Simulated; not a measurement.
# BrH4NSi2: the cost of one run

Computed with an electronic-structure code through its Python package. Level of theory: B3LYP/def2-SVPD.

## (1) The structure

Bond lengths: Br1–Si2 2.118 Å, Si2–N3 1.661 Å, Si2–Si4 2.234 Å, N3–Si4 1.651 Å, Si2–H5 1.484 Å, N3–H6 1.048 Å, Si4–H7 1.460 Å, Si4–H8 1.515 Å. Angles (14 of 15 angles, heavy atoms first): Br1–Si2–N3 107.1°, Br1–Si2–Si4 119.8°, N3–Si2–Si4 47.4°, Si2–N3–Si4 84.8°, Si2–Si4–N3 47.8°, Br1–Si2–H5 116.9°, N3–Si2–H5 106.7°, Si4–Si2–H5 122.5°, Si2–N3–H6 109.0°, Si4–N3–H6 108.5°, Si2–Si4–H7 123.2°, Si2–Si4–H8 119.1°, N3–Si4–H7 109.0°, N3–Si4–H8 103.1°.

No structure file is read: the coordinates are typed or built in the script.

## (2) Script

Input file brh4nsi2_field.py:

```python
"""Dipole of BrH4NSi2 in the field of point charges."""

import dft
import numpy as np

GEOMETRY = """
Br   -1.27140    2.17380   -1.32240
Si    0.29280    0.89210   -0.69150
N    -0.19550    0.18830    0.73190
Si   -0.16400   -1.22080   -0.12790
H     1.61010    1.52120   -0.42540
H     0.60860    0.18540    1.40410
H     0.81980   -2.11980    0.46820
H    -1.60820   -1.67730   -0.09290
"""

molecule = dft.Crystal.molecule()
for line in GEOMETRY.strip().splitlines():
    symbol, *xyz = line.split()
    molecule = molecule.atom(symbol, [float(v) for v in xyz])

setup = (
    molecule.calculation()
    .basis(gaussian="def2-SVPD")
    .functional("B3LYP")
    .accuracy("medium")
    .forces()
)
# charges +q and -q at -R and +R make a nearly even field 2 k q / R^2 at the centre
centre = np.mean([site.position_ang for site in molecule.cartesian_sites], axis=0)
field = 2 * 14.399645 * 3.0 / 40.0 ** 2


def dipole(axis, sign):
    arm = 40.0 * np.eye(3)[axis]
    pair = [{"charge": sign * 3.0, "position_ang": (centre - arm).tolist()}, {"charge": -sign * 3.0, "position_ang": (centre + arm).tolist()}]
    deck = setup.input().set(dft.key.basis.gaussian.point_charges, pair)
    return np.array(dft.Session.from_dict(deck).plan().execute().report["charge_distribution"]["dipole_moment_e_ang"])


print(f"field {field:.4f} V/A")
alpha = np.array([(dipole(axis, 1) - dipole(axis, -1)) / (2 * field) * 14.399645 for axis in range(3)])
print("polarisability tensor (A^3)")
print(np.array2string(alpha, precision=3, suppress_small=True))
print(f"mean {np.trace(alpha) / 3:.3f} A^3 = {np.trace(alpha) / 3 / 0.14818471:.2f} bohr^3")
```

## (3) The input behind the calls

The engine receives this input (first run):

```yaml
crystal:
  periodic: [false, false, false]
  atoms:
    - { symbol: Br, position_ang: [-1.2714, 2.1738, -1.3224] }
    - { symbol: Si, position_ang: [0.2928, 0.8921, -0.6915] }
    - { symbol: "N", position_ang: [-0.1955, 0.1883, 0.7319] }
    - { symbol: Si, position_ang: [-0.164, -1.2208, -0.1279] }
    - { symbol: H, position_ang: [1.6101, 1.5212, -0.4254] }
    - { symbol: H, position_ang: [0.6086, 0.1854, 1.4041] }
    - { symbol: H, position_ang: [0.8198, -2.1198, 0.4682] }
    - { symbol: H, position_ang: [-1.6082, -1.6773, -0.0929] }
accuracy: medium
basis:
  gaussian:
    orbitals: def2-SVPD
    point_charges:
      - { charge: 3.0, position_ang: [-39.988475, -0.007137500000000047, -0.006987500000000002] }
      - { charge: -3.0, position_ang: [40.011525, -0.007137500000000047, -0.006987500000000002] }
hamiltonian:
  xc: b3lyp
output:
  forces: true
```

## (4) The run

The run is started by

```sh
python brh4nsi2_field.py
```

**Question.** How long does this script take on 1 thread of Intel Xeon 6975P-C (Granite Rapids), shared host, and how much memory does it need?

About 42 s, with a peak of 0.43 GiB.
